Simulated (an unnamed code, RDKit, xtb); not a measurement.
# C4H6BrNO: ranking a sample of isomers

Which of a sample of isomers of C4H6BrNO is the most stable in the gas at 298.15 K, and what are its properties? The sample is small against all isomers, and the most stable one of this formula need not be in it.

The funnel: GFN2-xTB relaxations, single points with a density functional, relaxations at B3LYP-D3(BJ)/def2-SVP, harmonic vibrations (at GFN2-xTB), and a last energy at a higher level. All values are calculated.

## Step 1: Candidates

Isomers were taken from a list of plausible structures; this is a sample, not all of them. That gives 6 candidates.

Candidates are built by distance geometry, with a force field where one applies, in up to four conformers (letters a to d).

## Step 2: Cheap relaxation of all starts

All 16 starts are relaxed the same way. One of them, c716b (taken from a list of plausible isomers, embedded by distance geometry and MMFF94), in full:

File start.xyz:

```xyz
13
c716b
C      2.407244    -2.220536    -0.846147
C      1.165818    -2.868728    -0.450433
C     -0.442992    -1.081904    -0.726127
C     -1.606310    -0.663651    -1.592351
Br    -2.327450     1.020889    -0.980065
N      3.407563    -1.662299    -1.202456
O      0.032617    -2.341806    -1.170507
H      0.970106    -2.707625     0.633083
H      1.246454    -3.908393    -0.667154
H     -0.722319    -1.135550     0.314134
H      0.358163    -0.362438    -0.826938
H     -1.351626    -0.581639    -2.638418
H     -2.440186    -1.426693    -1.495073
```

On the command line:

```sh
$ xtb start.xyz --gfn 2 --opt
```

The log of the run, shortened:

```text
* xtb version 6.7.1
[...]
          :  # basis functions                  40          :
[...]
          :  # electrons                        40          :
[...]
          :  Hamiltonian                  GFN2-xTB          :
[...]
          :  net charge                          0          :
          :  unpaired electrons                  0          :
[...]
   *** convergence criteria satisfied after 13 iterations ***
[...]
   *** GEOMETRY OPTIMIZATION CONVERGED AFTER 11 ITERATIONS ***
[...]
   *** convergence criteria satisfied after 3 iterations ***
[...]
         ::                     SUMMARY                     ::
         :::::::::::::::::::::::::::::::::::::::::::::::::::::
         :: total energy             -22.638592719489 Eh    ::
         :: gradient norm              0.000891523547 Eh/a0 ::
         :: HOMO-LUMO gap              4.796748393103 eV    ::
         ::.................................................::
         :: SCC energy               -22.895062814503 Eh    ::
         :: -> isotropic ES            0.029050373587 Eh    ::
         :: -> anisotropic ES          0.001976029135 Eh    ::
         :: -> anisotropic XC          0.013511918149 Eh    ::
         :: -> dispersion             -0.008240876977 Eh    ::
         :: repulsion energy           0.256470095013 Eh    ::
         :: add. restraining           0.000000000000 Eh    ::
         :: total charge               0.000000000000 e     ::
         :::::::::::::::::::::::::::::::::::::::::::::::::::::
[...]
        20        2.0000           -0.4208778             -11.4527 (HOMO)
        21                         -0.2446005              -6.6559 (LUMO)
[...]
     #   Z          covCN         q      C6AA      α(0)
     1   6          1.890     0.106    28.486     8.620
     2   6          3.702     0.088    19.266     6.276
     3   6          3.781     0.098    18.980     6.206
     4   6          3.742     0.018    20.345     6.435
     5  35          1.001    -0.163   189.541    22.198
     6   7          0.911    -0.199    25.336     7.280
     7   8          1.702    -0.313    19.214     5.918
     8   1          0.923     0.059     2.208     2.324
     9   1          0.924     0.090     1.875     2.141
    10   1          0.923     0.032     2.557     2.500
    11   1          0.923     0.037     2.495     2.470
    12   1          0.926     0.073     2.057     2.243
    13   1          0.926     0.074     2.045     2.236
[...]
     #   Z sym  total        # sym  WBO       # sym  WBO       # sym  WBO
 ---------------------------------------------------------------------------
     1   6      3.945 --     6      2.875     2      1.024
     2   6      3.956 --     1      1.024     7      0.978     9      0.939
                             8      0.939
     3   6      3.952 --     4      1.010     7      0.976    11      0.969
                            10      0.968
     4   6      3.956 --     3      1.010    12      0.977    13      0.976
                             5      0.973
     5  35      1.015 --     4      0.973
     6   7      3.017 --     1      2.875
     7   8      2.077 --     2      0.978     3      0.976
     8   1      0.996 --     2      0.939
     9   1      0.991 --     2      0.939
    10   1      0.999 --     3      0.968
[...]
molecular dipole:
                 x           y           z       tot (Debye)
 q only:       -0.198      -0.825       0.307
   full:       -0.204      -1.721       0.321       4.479
molecular quadrupole (traceless):
[...]
          | TOTAL ENERGY              -22.638592719489 Eh   |
          | GRADIENT NORM               0.000891523547 Eh/α |
          | HOMO-LUMO GAP               4.796748393103 eV   |
           -------------------------------------------------
[...]
```

## Step 3: The minima found

16 of the 16 relaxations converged. 16 distinct structures remain:

```tsv
label	start	SMILES after	spin	energy (kcal/mol)
c684a	drawn	C=C(Br)NC(C)=O	singlet	0.0
c684b	drawn	C=C(Br)NC(C)=O	singlet	4.1
c665a	drawn	C=C(Br)C(=O)NC	singlet	5.6
c658a	drawn	NC(=O)C/C=C\Br	singlet	5.8
c319d	drawn	NC(=O)/C=C/CBr	singlet	7.3
c319a	drawn	NC(=O)/C=C/CBr	singlet	8.1
c319b	drawn	NC(=O)/C=C/CBr	singlet	9.1
c665b	drawn	C=C(Br)C(=O)NC	singlet	9.6
c319c	drawn	NC(=O)/C=C/CBr	singlet	9.8
c284c	drawn	O=CNC/C=C/Br	singlet	11.8
c284b	drawn	O=CNC/C=C/Br	singlet	11.8
c284a	drawn	O=CNC/C=C/Br	singlet	11.8
c716b	drawn	N#CCOCCBr	singlet	26.9
c716a	drawn	N#CCOCCBr	singlet	27.4
c716c	drawn	N#CCOCCBr	singlet	28.0
c716d	drawn	N#CCOCCBr	singlet	28.8
```

## Step 4: Second filter: single points

A choice of the minima (the low ones first, few conformers of a pattern, up to a cap) and the lowest that fell apart get a single point at r2SCAN-D4/def2-SVP on the tight-binding geometry, and one at HF/STO-3G for comparison. The lowest singlets are also tried as triplets at the same geometry (label ending in t). Within 30 kcal/mol but not screened, among others: c319b, c319c, c284a, c716c, c716d. The first, c684a:

File input.yaml:

```yaml
crystal:
  periodic: [false, false, false]
  atoms:
    - {symbol: C, position_ang: [-1.393889, 0.787233, -1.252271]}
    - {symbol: C, position_ang: [-1.566973, -0.521946, -1.286025]}
    - {symbol: C, position_ang: [0.002179, -1.270904, 0.465625]}
    - {symbol: C, position_ang: [0.465955, -2.563345, 1.096889]}
    - {symbol: Br, position_ang: [-2.826307, -1.317570, -2.504828]}
    - {symbol: "N", position_ang: [-0.932749, -1.488611, -0.518426]}
    - {symbol: O, position_ang: [0.400610, -0.178935, 0.784588]}
    - {symbol: H, position_ang: [-0.688076, 1.221634, -0.567575]}
    - {symbol: H, position_ang: [-1.948460, 1.440216, -1.899856]}
    - {symbol: H, position_ang: [-1.196761, -2.445909, -0.706030]}
    - {symbol: H, position_ang: [-0.375486, -3.082405, 1.551693]}
    - {symbol: H, position_ang: [1.203811, -2.340190, 1.861691]}
    - {symbol: H, position_ang: [0.913254, -3.210438, 0.345063]}
basis:
  gaussian: {orbitals: def2-SVP}
hamiltonian: {xc: {name: r2SCAN}, dispersion: d4}
scf: {lower_state_search: "off"}
```

On the command line:

```sh
$ dft run input.yaml --threads 4 --pin off --max-ram 7830MiB --events-out events.jsonl --progress --plain --runs-dir runs
```

The log of the run, shortened:

```text
Warning: RAYON_NUM_THREADS=4 ignored (pool sized by the plan → 4); use --threads N
Functional definition: r2SCAN
  name "r2SCAN"
[...]
1640 factors; their error is unknown
[...]
mean field -77810.17739475 eV, -2859.4712776247 hartree, gradient 3.3e-6 eV, S^2 0.000000; 0 other end points of the search recorded, 0 dependent functions left out
reference -77810.17740450 eV, -2859.4712779829 hartree; 40, 40 occupied and 106, 106 virtual orbitals, 1640 factors
Total energy: -77810.26206059 eV, -2859.4743890368 hartree
Checks for a lower state left out: stability, starts, cluster_reference, orbital_swaps, neighbouring_geometries, increment
```

Wall time 2 s (4 threads of Arm Neoverse V2, shared host); peak memory 0.21 GiB.

Relative energies in kcal/mol, each column from its lowest structure that stays in one piece:

```tsv
label	SMILES	spin	GFN2-xTB	HF/STO-3G	r2SCAN-D4/def2-SVP
c319a	NC(=O)/C=C/CBr	singlet	8.1	25.6	0.0
c319d	NC(=O)/C=C/CBr	singlet	7.3	26.3	0.1
c658a	NC(=O)C/C=C\Br	singlet	5.8	25.6	1.8
c684a	C=C(Br)NC(C)=O	singlet	0.0	20.1	3.5
c665a	C=C(Br)C(=O)NC	singlet	5.6	25.2	4.2
c665b	C=C(Br)C(=O)NC	singlet	9.6	27.5	9.0
c684b	C=C(Br)NC(C)=O	singlet	4.1	23.1	9.9
c284c	O=CNC/C=C/Br	singlet	11.8	30.3	12.2
c284b	O=CNC/C=C/Br	singlet	11.8	30.2	13.0
c716a	N#CCOCCBr	singlet	27.4	0.7	31.0
c716b	N#CCOCCBr	singlet	26.9	0.0	31.4
c319at	NC(=O)/C=C/CBr	triplet	–	–	81.5
c658at	NC(=O)C/C=C\Br	triplet	–	–	91.7
```

Measured from c319a, GFN2-xTB misplaces c684b by 14 kcal/mol against r2SCAN-D4/def2-SVP, so minima dropped on its energies alone could hide the lowest isomer.

## Step 5: Refinement at B3LYP-D3(BJ)/def2-SVP

5 candidates are relaxed at B3LYP-D3(BJ)/def2-SVP (chosen among the lowest in one piece, one conformer a pattern). The first, c319a:

File input.yaml:

```yaml
crystal:
  periodic: [false, false, false]
  atoms:
    - {symbol: C, position_ang: [0.741933, -2.026213, 0.445322]}
    - {symbol: C, position_ang: [0.756725, -0.569815, 0.160118]}
    - {symbol: C, position_ang: [-0.371340, 0.075920, -0.116162]}
    - {symbol: C, position_ang: [-0.454285, 1.522099, -0.414796]}
    - {symbol: Br, position_ang: [-0.934979, 1.787182, -2.310193]}
    - {symbol: N, position_ang: [1.971411, -2.568758, 0.630495]}
    - {symbol: O, position_ang: [-0.274066, -2.683334, 0.518353]}
    - {symbol: H, position_ang: [2.817919, -2.037731, 0.533754]}
    - {symbol: H, position_ang: [2.040073, -3.557243, 0.805204]}
    - {symbol: H, position_ang: [1.710853, -0.061306, 0.194004]}
    - {symbol: H, position_ang: [-1.294391, -0.488372, -0.153851]}
    - {symbol: H, position_ang: [-1.246421, 2.011663, 0.150905]}
    - {symbol: H, position_ang: [0.495583, 2.035437, -0.271531]}
basis:
  gaussian:
    orbitals: def2-SVP
hamiltonian:
  xc: {name: B3LYP}
  dispersion: d3bj
scf:
  lower_state_search: "off"
relax:
  f_tol: 0.006
```

On the command line:

```sh
$ dft run input.yaml --threads 4 --pin off --max-ram 7830MiB --events-out events.jsonl --progress --plain --runs-dir runs
```

The log of the run, shortened:

```text
Warning: RAYON_NUM_THREADS=4 ignored (pool sized by the plan → 4); use --threads N
[...]
Functional definition: B3LYP
  name "B3LYP"
[...]
1625 factors; integrals over basis functions are off by at most 4.1e-4 eV
[...]
mean field -77815.68735815 eV, -2859.6737650448 hartree, gradient 3.0e-6 eV, S^2 0.000000; 0 other end points of the search recorded, 0 dependent functions left out
[...]
reference -77815.68763730 eV, -2859.6737753032 hartree; 40, 40 occupied and 106, 106 virtual orbitals, 1625 factors
relax step   1: F+E_penalty+E_count = -77816.23031318 eV  Δ(F+E_penalty+E_count) = +0.000e0 eV  max|allowed force component| = 6.370e-1 eV/Å  Δτ_max = 0.0000 Å  (17 SCF iters, accepted)
[...]
relax step   3: F+E_penalty+E_count = -77816.25844843 eV  Δ(F+E_penalty+E_count) = -1.877e-3 eV  max|allowed force component| = 1.207e-1 eV/Å  Δτ_max = 0.0232 Å  (22 SCF iters, accepted)
[...]
Atom 4 at    -1.006054     1.837288    -2.303836 Å, force    -0.001002     0.000204    -0.000704 eV/Å
Atom 5 at     1.980368    -2.586345     0.668407 Å, force    -0.002777     0.002046    -0.002691 eV/Å
Atom 6 at    -0.277343    -2.696425     0.465380 Å, force     0.001078     0.000664     0.001792 eV/Å
Atom 7 at     2.835577    -2.053523     0.591978 Å, force    -0.000173    -0.001392     0.001458 eV/Å
Atom 8 at     2.036111    -3.582814     0.840493 Å, force     0.000748     0.000817     0.001129 eV/Å
Atom 9 at     1.725496    -0.039202     0.154477 Å, force    -0.000135    -0.000720    -0.000669 eV/Å
Atom 10 at    -1.297842    -0.507215    -0.146718 Å, force     0.000521     0.000436    -0.000023 eV/Å
Atom 11 at    -1.230810     2.027400     0.176303 Å, force     0.000042    -0.000787    -0.001407 eV/Å
Atom 12 at     0.502622     2.047565    -0.297434 Å, force    -0.000417    -0.001045     0.000350 eV/Å
Dipole moment:     0.779272     0.191523     0.320764 e Å
Checks for a lower state left out: stability, starts, cluster_reference, orbital_swaps, neighbouring_geometries, increment
```

It took 21 s on 4 threads of Arm Neoverse V2, shared host; peak memory 0.4 GiB.

Energy change by step (eV): 0.0000, -0.0263, -0.0281, -0.0293, -0.0292, -0.0296, -0.0297, -0.0297, -0.0298, -0.0298.

After the run. Bond lengths: C1–C2 1.497 Å, C2–C3 1.339 Å, C3–C4 1.483 Å, C4–Br5 1.987 Å, C1–N6 1.367 Å, C1–O7 1.219 Å, N6–H8 1.011 Å, N6–H9 1.013 Å, C2–H10 1.096 Å, C3–H11 1.095 Å, C4–H12 1.098 Å, C4–H13 1.096 Å. Some angles: C1–C2–C3 120.3°, C2–C1–N6 114.5°, C2–C1–O7 122.9°, N6–C1–O7 122.6°, C2–C3–C4 124.2°, C3–C4–Br5 110.6°, C1–C2–H10 119.0°, C3–C2–H10 120.7°, C2–C3–H11 117.7°, C4–C3–H11 118.1°.

[end of part 1 of 2]
